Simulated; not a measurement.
# Fe: a trial structure relaxed, part 3 of 3

Where does Fe go from the start given, alpha-mercury type (R-3m, No. 166)?

DFT PBE, scalar-relativistic, plane waves, PAW. The steps go on from the part before.

### Step 4. Relaxing cell and atoms

input.yaml reads:

```yaml
crystal:
  lattice:
    - [1.311454363, 0.7571685295, 1.9695462073]
    - [-1.311454363, 0.7571685295, 1.9695462073]
    - [0.0, -1.5143370591, 1.9695462073]
  atoms:
    - { symbol: Fe, position: [0.0, 0.0, 0.0], spin: 2.6 }
basis:
  ecutwfc: 420
kpoints:
  mp_grid: { grid: [27, 27, 27] }
hamiltonian:
  xc: pbe
scf:
  occupations: { method: gaussian, width: 0.1 }
output:
  forces: true
  stress: true
  eigenvalues: true
  populations: true
magnetization:
  spin_polarized: true
relax:
  adjacent_minimum: "off"
  f_tol: 0.01
  max_steps: 80
  cell: { stress_tol: 0.05 }
```

Standard output:

```text
Warning: RAYON_NUM_THREADS=1 ignored (pool sized by the plan → 1); use --threads N
Engine: dft, aarch64-unknown-linux-gnu
Pseudopotentials: kind: paw
Pseudopotential: Fe, paw, valence charge 16, recommended cutoff 420 eV (normal), Fe.paw
Functional definition: PBE
  parameter kappa = 0.804
  parameter beta = 0.06672455060314922
  exchange = pbe_x(kappa = kappa, mu = beta*pi^2/3)
  correlation = pbe_c(beta = beta)
Crystal: 1 atoms, lattice volume = 11.734 Å³
Basis set: ecut = 420 eV, 241 PW (Γ), exchange–correlation on 36×36×36 points (8 copies of the dense FFT grid, shifted against one another)
Bands: 14, of which v1, the nominal top of the filled ones, is band 8 counted from 1 (7 counted from 0)
Symmetry: 12 space group operations
Space group: R-3m (ITA 166), of the structure as read, at distance tolerance 2.3e-5 Å
Magnetic group: BNS 166.97 (UNI 1327), of the structure as read, at distance tolerance 2.3e-5 Å
k-points: 1834 of 19683
Non-local potential: Fe, projectors of the file, l = 0: 3, l = 1: 2, l = 2: 3, l = 3: 1
PAW form: soft (Blöchl's): semilocal exchange-correlation on the pseudo side does not see the compensation charge
PAW one-centre angular grid: Fe, 590 points (default); XC on 64 Gauss nodes
Initial density: superposition of atomic densities (chi_scale 0.1, normalization cell)
Starting moments: Σ|m| = 2.6 μB on 1 of 1 site
Initial wavefunctions: pseudopotential atomic-orbital guess
Functional: x = pbe(κ = 0.804, μ = 0.2195149727645171), c = pbe(β = 0.06672455060314922)
SCF iter   1: F=—  HF=-4480.302671 eV  |F-HF|=—  |Δ(HF+E_count)|=         —  Δρ=7.51e-2 (↑6.59e-2 ↓7.51e-2)  dr2=1.40e0  dr2_m=5.46e-2  M=2.283 μB ∫|m|=2.320 μB  β_m=0.30  ethr=3.10e-3  ⟨swp⟩=4.6  Hψ=239920  notcnv=0
Mixer restart at iter 1: flushing history
preconditioner: auto → none  [metal: Δε(μ)=0.001 eV  Ē_g=14.130 eV  σ=0.100 eV  W_gap=0.01  n_scr=0 (ndim 8)  ℏωp=30.7 eV  f_vac=0.000  D(μ)=1.55/eV (n_scr^D=20)]
SCF iter   2: F=—  HF=-4479.742334 eV  |F-HF|=—  |Δ(HF+E_count)|=   5.60e-1  Δρ=3.97e-2 (↑3.97e-2 ↓2.28e-2)  dr2=5.21e-2  dr2_m=8.63e-2  M=2.421 μB ∫|m|=2.465 μB  β_m=0.28  ethr=3.10e-3  ⟨swp⟩=3.2  Hψ=127831  notcnv=0  defer=4455
SCF iter   3: F=—  HF=-4479.945262 eV  |F-HF|=—  |Δ(HF+E_count)|=         —  Δρ=2.43e-2 (↑2.43e-2 ↓2.18e-2)  dr2=9.21e-3  dr2_m=5.14e-2  M=2.418 μB ∫|m|=2.469 μB  β_m=0.28  ethr=3.26e-4  ⟨swp⟩=2.8  Hψ=99177  notcnv=0  defer=4448
Mixer restart at iter 3: flushing history
SCF iter   4: F=—  HF=-4480.090531 eV  |F-HF|=—  |Δ(HF+E_count)|=   1.45e-1  Δρ=1.70e-2 (↑1.70e-2 ↓1.60e-2)  dr2=5.40e-3  dr2_m=2.60e-2  M=2.406 μB ∫|m|=2.464 μB  β_m=0.59  ethr=5.76e-5  ⟨swp⟩=2.4  Hψ=92919  notcnv=0  defer=4451
SCF iter   5: F=—  HF=-4480.314401 eV  |F-HF|=—  |Δ(HF+E_count)|=   2.24e-1  Δρ=7.19e-3 (↑7.19e-3 ↓2.65e-3)  dr2=6.01e-3  dr2_m=1.36e-3  M=2.393 μB ∫|m|=2.475 μB  β_m=0.80  ethr=3.38e-5  ⟨swp⟩=2.2  Hψ=101377  notcnv=0  defer=4448
SCF iter   6: F=—  HF=-4480.328363 eV  |F-HF|=—  |Δ(HF+E_count)|=   1.40e-2  Δρ=1.14e-2 (↑1.14e-2 ↓2.74e-3)  dr2=6.67e-3  dr2_m=4.70e-3  M=2.336 μB ∫|m|=2.424 μB  β_m=0.62  ethr=3.38e-5  ⟨swp⟩=2.4  Hψ=110327  notcnv=0  defer=4475
SCF iter   7: F=—  HF=-4480.325417 eV  |F-HF|=—  |Δ(HF+E_count)|=   2.95e-3  Δρ=6.14e-4 (↑5.80e-4 ↓6.14e-4)  dr2=4.22e-6  dr2_m=3.48e-5  M=2.366 μB ∫|m|=2.455 μB  β_m=0.81  ethr=3.38e-5  ⟨swp⟩=2.6  Hψ=84603  notcnv=0  defer=4428
SCF iter   8: F=—  HF=-4480.325602 eV  |F-HF|=—  |Δ(HF+E_count)|=   1.85e-4  Δρ=1.07e-3 (↑1.07e-3 ↓3.82e-4)  dr2=4.17e-5  dr2_m=5.40e-5  M=2.361 μB ∫|m|=2.451 μB  β_m=0.81  ethr=2.64e-8  ⟨swp⟩=2.0  Hψ=81749  notcnv=0  defer=4426
SCF iter   9: F=—  HF=-4480.325585 eV  |F-HF|=—  |Δ(HF+E_count)|=   1.75e-5  Δρ=8.67e-5 (↑8.67e-5 ↓4.06e-5)  dr2=1.11e-6  dr2_m=9.88e-8  M=2.361 μB ∫|m|=2.451 μB  β_m=0.83  ethr=2.64e-8  ⟨swp⟩=2.0  Hψ=80657  notcnv=0  defer=4427
SCF iter  10: F=—  HF=-4480.325585 eV  |F-HF|=—  |Δ(HF+E_count)|=   8.70e-8  Δρ=2.46e-5 (↑2.46e-5 ↓1.97e-5)  dr2=3.40e-9  dr2_m=5.24e-8  M=2.362 μB ∫|m|=2.452 μB  β_m=0.87  ethr=6.94e-9  ⟨swp⟩=2.1  Hψ=65186  notcnv=0  defer=4427
SCF iter  11: F=-4480.325585 eV  HF=-4480.325585 eV  |F-HF|=8.45e-10  |Δ(HF+E_count)|=  5.19e-10  Δρ=2.13e-6 (↑1.84e-6 ↓2.13e-6)  dr2=1.04e-9  dr2_m=3.53e-11  M=2.362 μB ∫|m|=2.452 μB  ethr=2.13e-11  ⟨swp⟩=4.6  Hψ=198000  notcnv=0
SCF 1 converged in 11 iterations: F = -4480.325585 eV  dr2 = 1.04e-9
relax step   1: F+E_penalty+E_count = -4480.32558457 eV  Δ(F+E_penalty+E_count) = +0.000e0 eV  max|allowed force component| = 0.000e0 eV/Å  Δτ_max = 0.0000 Å  P = +0.722 GPa  Ω = 11.734 Å³  (11 SCF iters, dr2 threshold 1.00e-7 eV, accepted)
Crystal: 1 atoms, lattice volume = 11.760 Å³
Initial density: handed on by an earlier stage of this run
Starting moments: Σ|m| = 2.6 μB on 1 of 1 site; this step starts from the density that it was given
Initial wavefunctions: those handed on with the density
iter 1 solved again at ethr=6.43e-7 eV; its pass at ethr=3.10e-3 eV (dr2=1.03e-4 eV) is discarded
SCF iter   1: F=—  HF=-4480.325786 eV  |F-HF|=—  |Δ(HF+E_count)|=         —  Δρ=2.45e-3 (↑2.45e-3 ↓1.38e-3)  dr2=1.03e-4  dr2_m=3.89e-4  M=2.377 μB ∫|m|=2.467 μB  β_m=0.65  ethr=6.43e-7  ⟨swp⟩=2.8  Hψ=318068  notcnv=0
preconditioner: auto → none  [metal: Δε(μ)=0.000 eV  Ē_g=14.563 eV  σ=0.100 eV  W_gap=0.00  n_scr=0 (ndim 8)  ℏωp=30.6 eV  f_vac=0.000  D(μ)=1.41/eV (n_scr^D=14)]
SCF iter   2: F=—  HF=-4480.325741 eV  |F-HF|=—  |Δ(HF+E_count)|=   4.49e-5  Δρ=9.15e-4 (↑9.15e-4 ↓5.42e-4)  dr2=1.43e-4  dr2_m=4.39e-6  M=2.370 μB ∫|m|=2.461 μB  β_m=0.41  ethr=6.43e-7  ⟨swp⟩=2.0  Hψ=80380  notcnv=0
SCF iter   3: F=—  HF=-4480.325717 eV  |F-HF|=—  |Δ(HF+E_count)|=   2.40e-5  Δρ=8.88e-4 (↑8.88e-4 ↓6.26e-4)  dr2=5.70e-6  dr2_m=6.14e-5  M=2.376 μB ∫|m|=2.467 μB  β_m=0.51  ethr=6.43e-7  ⟨swp⟩=2.6  Hψ=76303  notcnv=0
SCF iter   4: F=—  HF=-4480.325714 eV  |F-HF|=—  |Δ(HF+E_count)|=   2.80e-6  Δρ=3.60e-4 (↑3.60e-4 ↓2.91e-4)  dr2=3.74e-7  dr2_m=1.14e-5  M=2.377 μB ∫|m|=2.467 μB  β_m=0.67  ethr=3.56e-8  ⟨swp⟩=1.6  Hψ=57023  notcnv=0
SCF iter   5: F=—  HF=-4480.325715 eV  |F-HF|=—  |Δ(HF+E_count)|=   9.49e-7  Δρ=8.61e-5 (↑8.61e-5 ↓6.93e-5)  dr2=2.54e-8  dr2_m=6.44e-7  M=2.377 μB ∫|m|=2.468 μB  β_m=0.84  ethr=2.33e-9  ⟨swp⟩=2.7  Hψ=76849  notcnv=0
SCF iter   6: F=—  HF=-4480.325715 eV  |F-HF|=—  |Δ(HF+E_count)|=   1.37e-7  Δρ=4.72e-6 (↑3.14e-6 ↓4.72e-6)  dr2=4.16e-9  dr2_m=1.67e-10  M=2.378 μB ∫|m|=2.468 μB  β_m=0.75  ethr=1.59e-10  ⟨swp⟩=2.5  Hψ=78607  notcnv=0
SCF iter   7: F=-4480.325715 eV  HF=-4480.325715 eV  |F-HF|=2.03e-8  |Δ(HF+E_count)|=   2.79e-8  Δρ=1.19e-5 (↑1.19e-5 ↓5.38e-6)  dr2=2.41e-8  dr2_m=1.48e-9  M=2.378 μB ∫|m|=2.468 μB  ethr=2.60e-11  ⟨swp⟩=1.9  Hψ=136178  notcnv=0
SCF 2 converged in 7 iterations: F = -4480.325715 eV  dr2 = 2.41e-8
relax step   2: F+E_penalty+E_count = -4480.32571513 eV  Δ(F+E_penalty+E_count) = -1.306e-4 eV  max|allowed force component| = 0.000e0 eV/Å  Δτ_max = 0.0000 Å  P = +0.595 GPa  Ω = 11.760 Å³  energy of the carried Pulay correction = -1.553e-5 eV  (7 SCF iters, dr2 threshold 1.00e-7 eV, accepted)
Crystal: 1 atoms, lattice volume = 12.002 Å³
iter 1 solved again at ethr=5.64e-5 eV; its pass at ethr=3.10e-3 eV (dr2=9.02e-3 eV) is discarded
SCF iter   1: F=—  HF=-4480.332834 eV  |F-HF|=—  |Δ(HF+E_count)|=         —  Δρ=2.30e-2 (↑2.30e-2 ↓1.31e-2)  dr2=9.27e-3  dr2_m=3.53e-2  M=2.518 μB ∫|m|=2.616 μB  β_m=0.30  ethr=5.64e-5  ⟨swp⟩=1.0  Hψ=335057  notcnv=0
preconditioner: auto → none  [metal: Δε(μ)=0.001 eV  Ē_g=14.387 eV  σ=0.100 eV  W_gap=0.01  n_scr=0 (ndim 8)  ℏωp=30.3 eV  f_vac=0.000  D(μ)=1.06/eV (n_scr^D=14)]
SCF iter   2: F=—  HF=-4480.326200 eV  |F-HF|=—  |Δ(HF+E_count)|=   6.63e-3  Δρ=1.04e-2 (↑1.03e-2 ↓1.04e-2)  dr2=1.36e-4  dr2_m=1.18e-2  M=2.503 μB ∫|m|=2.601 μB  β_m=0.44  ethr=5.64e-5  ⟨swp⟩=2.6  Hψ=84336  notcnv=0
SCF iter   3: F=—  HF=-4480.327112 eV  |F-HF|=—  |Δ(HF+E_count)|=   9.12e-4  Δρ=8.60e-3 (↑8.60e-3 ↓5.25e-3)  dr2=9.85e-4  dr2_m=5.19e-3  M=2.522 μB ∫|m|=2.621 μB  β_m=0.50  ethr=8.49e-7  ⟨swp⟩=2.0  Hψ=87572  notcnv=0
SCF iter   4: F=—  HF=-4480.326706 eV  |F-HF|=—  |Δ(HF+E_count)|=   4.06e-4  Δρ=6.20e-4 (↑4.56e-4 ↓6.20e-4)  dr2=7.99e-5  dr2_m=7.35e-6  M=2.525 μB ∫|m|=2.625 μB  β_m=0.75  ethr=8.49e-7  ⟨swp⟩=2.0  Hψ=81097  notcnv=0
SCF iter   5: F=—  HF=-4480.326850 eV  |F-HF|=—  |Δ(HF+E_count)|=   1.44e-4  Δρ=1.09e-4 (↑1.09e-4 ↓9.31e-5)  dr2=2.93e-6  dr2_m=2.09e-7  M=2.528 μB ∫|m|=2.628 μB  β_m=0.88  ethr=5.00e-7  ⟨swp⟩=2.0  Hψ=64995  notcnv=0
SCF iter   6: F=—  HF=-4480.326862 eV  |F-HF|=—  |Δ(HF+E_count)|=   1.22e-5  Δρ=5.53e-5 (↑5.53e-5 ↓3.80e-5)  dr2=7.68e-7  dr2_m=2.24e-8  M=2.529 μB ∫|m|=2.629 μB  β_m=0.94  ethr=1.83e-8  ⟨swp⟩=2.5  Hψ=75634  notcnv=0
SCF iter   7: F=—  HF=-4480.326864 eV  |F-HF|=—  |Δ(HF+E_count)|=   2.28e-6  Δρ=3.02e-5 (↑3.02e-5 ↓1.12e-5)  dr2=1.36e-7  dr2_m=1.41e-8  M=2.529 μB ∫|m|=2.629 μB  β_m=0.97  ethr=4.80e-9  ⟨swp⟩=2.3  Hψ=71672  notcnv=0
SCF iter   8: F=—  HF=-4480.326864 eV  |F-HF|=—  |Δ(HF+E_count)|=   1.95e-7  Δρ=3.44e-6 (↑1.64e-6 ↓3.44e-6)  dr2=1.91e-9  dr2_m=1.23e-10  M=2.529 μB ∫|m|=2.629 μB  β_m=0.95  ethr=8.51e-10  ⟨swp⟩=2.2  Hψ=78686  notcnv=0
SCF iter   9: F=-4480.326864 eV  HF=-4480.326864 eV  |F-HF|=7.64e-11  |Δ(HF+E_count)|=   2.18e-9  Δρ=6.88e-7 (↑6.88e-7 ↓3.90e-7)  dr2=8.10e-11  dr2_m=3.85e-12  M=2.529 μB ∫|m|=2.629 μB  ethr=1.19e-11  ⟨swp⟩=1.6  Hψ=141800  notcnv=0
SCF 3 converged in 9 iterations: F = -4480.326864 eV  dr2 = 8.10e-11
relax step   3: F+E_penalty+E_count = -4480.32686450 eV  Δ(F+E_penalty+E_count) = -1.149e-3 eV  max|allowed force component| = 0.000e0 eV/Å  Δτ_max = 0.0000 Å  P = -0.427 GPa  Ω = 12.002 Å³  energy of the carried Pulay correction = -1.627e-4 eV  (9 SCF iters, dr2 threshold 1.00e-7 eV, accepted)
[... 12 lines left out ...]
relax step   4: F+E_penalty+E_count = -4480.32693357 eV  Δ(F+E_penalty+E_count) = -6.907e-5 eV  max|allowed force component| = 0.000e0 eV/Å  Δτ_max = 0.0000 Å  P = -0.948 GPa  Ω = 12.054 Å³  energy of the carried Pulay correction = -1.958e-4 eV  (7 SCF iters, dr2 threshold 1.00e-7 eV, accepted)
[... 12 lines left out ...]
relax step   5: F+E_penalty+E_count = -4480.32715300 eV  Δ(F+E_penalty+E_count) = -2.194e-4 eV  max|allowed force component| = 0.000e0 eV/Å  Δτ_max = 0.0000 Å  P = +0.408 GPa  Ω = 11.956 Å³  energy of the carried Pulay correction = -1.387e-4 eV  (8 SCF iters, dr2 threshold 1.00e-7 eV, accepted)
[... 10 lines left out ...]
relax step   6: F+E_penalty+E_count = -4480.32717822 eV  Δ(F+E_penalty+E_count) = -2.522e-5 eV  max|allowed force component| = 0.000e0 eV/Å  Δτ_max = 0.0000 Å  P = -0.001 GPa  Ω = 11.984 Å³  energy of the carried Pulay correction = -1.552e-4 eV  (6 SCF iters, dr2 threshold 1.00e-7 eV, accepted)
[... 13 lines left out ...]
relax step   7: F+E_penalty+E_count = -4480.32740776 eV  Δ(F+E_penalty+E_count) = -2.295e-4 eV  max|allowed force component| = 0.000e0 eV/Å  Δτ_max = 0.0000 Å  P = +0.041 GPa  Ω = 11.984 Å³  stress off target by 1.02e-1 GPa  SCF on the basis re-selected at this cell (its energy is not comparable with the rows above)  (9 SCF iters)
[... 11 lines left out ...]
relax step   8: F+E_penalty+E_count = -4480.32740954 eV  Δ(F+E_penalty+E_count) = -1.779e-6 eV  max|allowed force component| = 0.000e0 eV/Å  Δτ_max = 0.0000 Å  P = +0.005 GPa  Ω = 11.988 Å³  energy of the carried Pulay correction = -2.535e-6 eV  (6 SCF iters, dr2 threshold 2.59e-8 eV, accepted)
iter 1 solved again at ethr=5.87e-10 eV; its pass at ethr=3.10e-3 eV (dr2=9.39e-8 eV) is discarded
SCF iter   1: F=—  HF=-4480.327413 eV  |F-HF|=—  |Δ(HF+E_count)|=         —  Δρ=2.08e-6 (↑1.62e-6 ↓2.08e-6)  dr2=6.52e-10  dr2_m=7.97e-11  M=2.544 μB ∫|m|=2.648 μB  β_m=0.65  ethr=5.87e-10  ⟨swp⟩=4.0  Hψ=419724  notcnv=0
preconditioner: auto → none  [metal: Δε(μ)=0.000 eV  Ē_g=14.371 eV  σ=0.100 eV  W_gap=0.00  n_scr=0 (ndim 8)  ℏωp=30.3 eV  f_vac=0.000  D(μ)=1.07/eV (n_scr^D=14)]
SCF iter   2: F=—  HF=-4480.327413 eV  |F-HF|=—  |Δ(HF+E_count)|=   1.12e-9  Δρ=1.73e-6 (↑1.73e-6 ↓6.70e-7)  dr2=9.49e-11  dr2_m=1.25e-10  M=2.544 μB ∫|m|=2.648 μB  β_m=0.48  ethr=4.07e-12  ⟨swp⟩=2.5  Hψ=79806  notcnv=0
SCF iter   3: F=—  HF=-4480.327413 eV  |F-HF|=—  |Δ(HF+E_count)|=  7.73e-11  Δρ=9.09e-7 (↑4.79e-7 ↓9.09e-7)  dr2=1.30e-10  dr2_m=1.43e-11  M=2.544 μB ∫|m|=2.648 μB  β_m=0.52  ethr=1.00e-12  ⟨swp⟩=2.7  Hψ=79215  notcnv=0
SCF iter   4: F=—  HF=-4480.327413 eV  |F-HF|=—  |Δ(HF+E_count)|=  3.71e-10  Δρ=2.68e-7 (↑2.21e-7 ↓2.68e-7)  dr2=2.81e-12  dr2_m=4.51e-12  M=2.544 μB ∫|m|=2.648 μB  β_m=0.76  ethr=1.00e-12  ⟨swp⟩=2.3  Hψ=70656  notcnv=0
SCF iter   5: F=-4480.327413 eV  HF=-4480.327413 eV  |F-HF|=1.82e-12  |Δ(HF+E_count)|=  6.00e-11  Δρ=1.22e-7 (↑6.29e-8 ↓1.22e-7)  dr2=2.65e-12  dr2_m=2.02e-13  M=2.544 μB ∫|m|=2.648 μB  ethr=1.00e-12  ⟨swp⟩=3.9  Hψ=198691  notcnv=0
SCF 9 converged in 5 iterations: F = -4480.327413 eV  dr2 = 2.65e-12
relax step   9: F+E_penalty+E_count = -4480.32741257 eV  Δ(F+E_penalty+E_count) = -3.030e-6 eV  max|allowed force component| = 0.000e0 eV/Å  Δτ_max = 0.0000 Å  P = +0.006 GPa  Ω = 11.988 Å³  stress off target by 1.55e-2 GPa  SCF on the basis re-selected at this cell (its energy is not comparable with the rows above)  (5 SCF iters)
basis re-selected at this cell: Δ(F+E_penalty+E_count) = -3.030e-6 eV, ΔP = +0.001 GPa vs the last step (what re-selecting the basis moved, of the pressure what is left beyond the Pulay correction that the steps carried, after the strain that the cell walked since its last selection, with what the two solves' SCF thresholds leave and, on support functions, any second-order correction that the steps lacked; it is no measure of the basis error at this ecutwfc). This SCF's stress stands 1.55e-2 GPa from its target on what of the cell is left free (relax.cell.stress_tol is 5.00e-2 GPa) and its largest allowed force component is 0.00e0 eV/Å (relax.f_tol is 1.00e-2 eV/Å): within both
SCF converged after 5 iterations
Magnetization: 2.5436 μB (9.2718 up, 6.7282 down)
Absolute magnetization: 2.6477 μB (∫|ρ↑−ρ↓|, with the PAW one-centre terms)
Spin contamination: 0.0430 ħ² per cell (⟨S²⟩ above its minimum at these occupations)
Per-site moments (μB) at R_I (Å): [(2.5811958508820805, 1.0432000898101654)]
Free energy (F): -4480.327413 eV
Harris-Foulkes:  -4480.327413 eV  (|F-HF|=1.82e-12)
Internal energy: -4480.322043 eV  (E = F + TS)
E sigma→0 (E₀):  -4480.324728 eV
Entropy (-TS):   -0.005370 eV (-5.370 meV/atom)
Fermi energy:    17.502266 eV
--- Per-component energies (eV) ---
  E_band       = -227.623922
  E_kinetic    = 348.900310
  E_local      = -2133.935511  (includes V_loc(G=0)·N_el)
  E_nonlocal   = 220.473446
  E_hartree    = 894.192155
  E_xc         = -117.260115
  E_vxc        = -150.950683  (∫ρ·V_xc dr)
  E_paw        = -1367.375514  (= ΣΔE_a)
  E_vpaw       = -300.496489  (= ΣTr[D̂ρ^β])
  E_aug_tail   = 0.000791  (compensation charges beyond the density's cutoff)
  E_ewald      = -2325.317605
  E_smearing   = -0.005370  (= −TS)
  E_closure    = -0.000000  (closes the sum)
  Σ components = -4480.327413   (vs F -4480.327413, Δ=0.00e0)
--- Forces (eV/Å), atoms counted from 1 ---
  atom   1  Fe     0.00000000     0.00000000    -0.00000000
  max |Σ_I F_I| component: 3.29e-32 eV/Å
--- Stress (GPa, compression-positive) ---
        0.001132      -0.000000      -0.000000
       -0.000000       0.001132      -0.000000
       -0.000000      -0.000000       0.015492
  P = ⅓ Tr σ = 0.0059 GPa (0.059 kbar)
--- Band table (eV; the first three rows and the last of 3668) ---
  k-point 0 ↑: bands = ["-70.7086", "-36.5759", "-36.5759", "-36.4989", "9.0801", "15.0409", "15.0409", "15.3552", "16.1489", "16.1489", "38.6424", "42.3233", "42.3233", "44.5676"]
  k-point 1 ↑: bands = ["-70.7078", "-36.5797", "-36.5764", "-36.5003", "9.1310", "15.0316", "15.0520", "15.3634", "16.1430", "16.1445", "38.5400", "41.6945", "42.2621", "44.3725"]
  k-point 2 ↑: bands = ["-70.7056", "-36.5914", "-36.5778", "-36.5039", "9.2823", "15.0016", "15.0829", "15.3898", "16.1277", "16.1339", "38.0914", "40.6584", "42.1046", "44.0800"]
  k-point 1833 ↓: bands = ["-67.6145", "-33.9952", "-33.6621", "-33.6596", "14.2083", "17.3921", "17.4686", "17.9155", "19.8877", "20.0461", "25.9008", "36.5037", "40.0141", "40.2550"]
--- Relaxed structure (7 steps of the walk, 7 accepted, 2 SCFs on fresh bases) ---
  F+E_penalty+E_count = -4480.32741257 eV   max|allowed force component| = 0.000e0 eV/Å   (the final SCF, on the basis selected at the relaxed cell)
  cell:  # Å, volume = 11.9883 Å³
    - [1.305486871960974, 0.7537231969330077, 2.0305896185483685]
    - [-1.305486871960974, 0.7537231969330077, 2.0305896185483685]
    - [-2.8083249972136327e-34, -1.507446393917565, 2.030589618529234]
  atoms:
    - { symbol: Fe, position: [0.0, 0.0, 0.0] }
--- Löwdin populations: 1 site ---
  site symbol       q [e]    m [muB]
     0     Fe     15.7732     2.6182
  spilling = 0.014173 (of n_electrons = 16.000000)
```

Wall time 6.7 min (1 thread of an Arm CPU, shared host); peak memory 0.86 GiB.

Step by step:

| step | E - E(step 1) (eV/cell) | largest force component (eV/Å) | pressure (GPa) | volume (Å³) |
| --- | --- | --- | --- | --- |
| 1 | 0.0000 | 0.0000 | 0.72 | 11.73 |
| 2 | -0.0001 | 0.0000 | 0.60 | 11.76 |
| 3 | -0.0013 | 0.0000 | -0.43 | 12.00 |
| 4 | -0.0013 | 0.0000 | -0.95 | 12.05 |
| 5 | -0.0016 | 0.0000 | 0.41 | 11.96 |
| 6 | -0.0016 | 0.0000 | 0.00 | 11.98 |
| 7 | -0.0018 | 0.0000 | 0.04 | 11.98 |
| 8 | -0.0018 | 0.0000 | 0.01 | 11.99 |
| 9 | -0.0018 | 0.0000 | 0.01 | 11.99 |

Step 1 is the start. Steps 7, 9 each repeat the geometry before them on a plane-wave basis chosen anew, so the energy can jump there without any move.

Lengths and angles in the start's conventional setting:

|  | before | after | change |
| --- | --- | --- | --- |
| a (Å) | 2.623 | 2.611 | -0.5 % |
| b (Å) | 2.623 | 2.611 | -0.5 % |
| c (Å) | 5.909 | 6.092 | +3.1 % |
| volume (Å³/atom) | 11.73 | 11.99 | +2.2 % |
| shortest distance (Å) | 2.484 | 2.529 | +1.8 % |
| space group (0.01 Å) | R-3m | R-3m | same |

Forces and stress were held to the start's 12 operations: a distortion of lower symmetry was not tested.

By site:

```csv
atom,moment in the atom's sphere (μB),Löwdin electrons
Fe1,2.58,15.77
```

The Löwdin counts miss 0.23 of the 16 electrons, which the atomic orbitals do not span, so they are no charges.

### Step 5. Results

The summary covers parts 1 to 3. Changes of volume or cell count from the first structure of part 1.

| quantity | value |
| --- | --- |
| cell (conventional) | a = 2.611 Å, b = 2.611 Å, c = 6.092 Å, α = 90.00°, β = 90.00°, γ = 120.00° |
| space group | R-3m (No. 166) |
| volume | 11.99 Å³/atom |
| gap on the mesh | none (metal) |
| largest moment | 2.58 μB |

**Reading.** The space group stayed R-3m, and from the first guess the volume went from 11.29 to 11.99 Å³/atom.
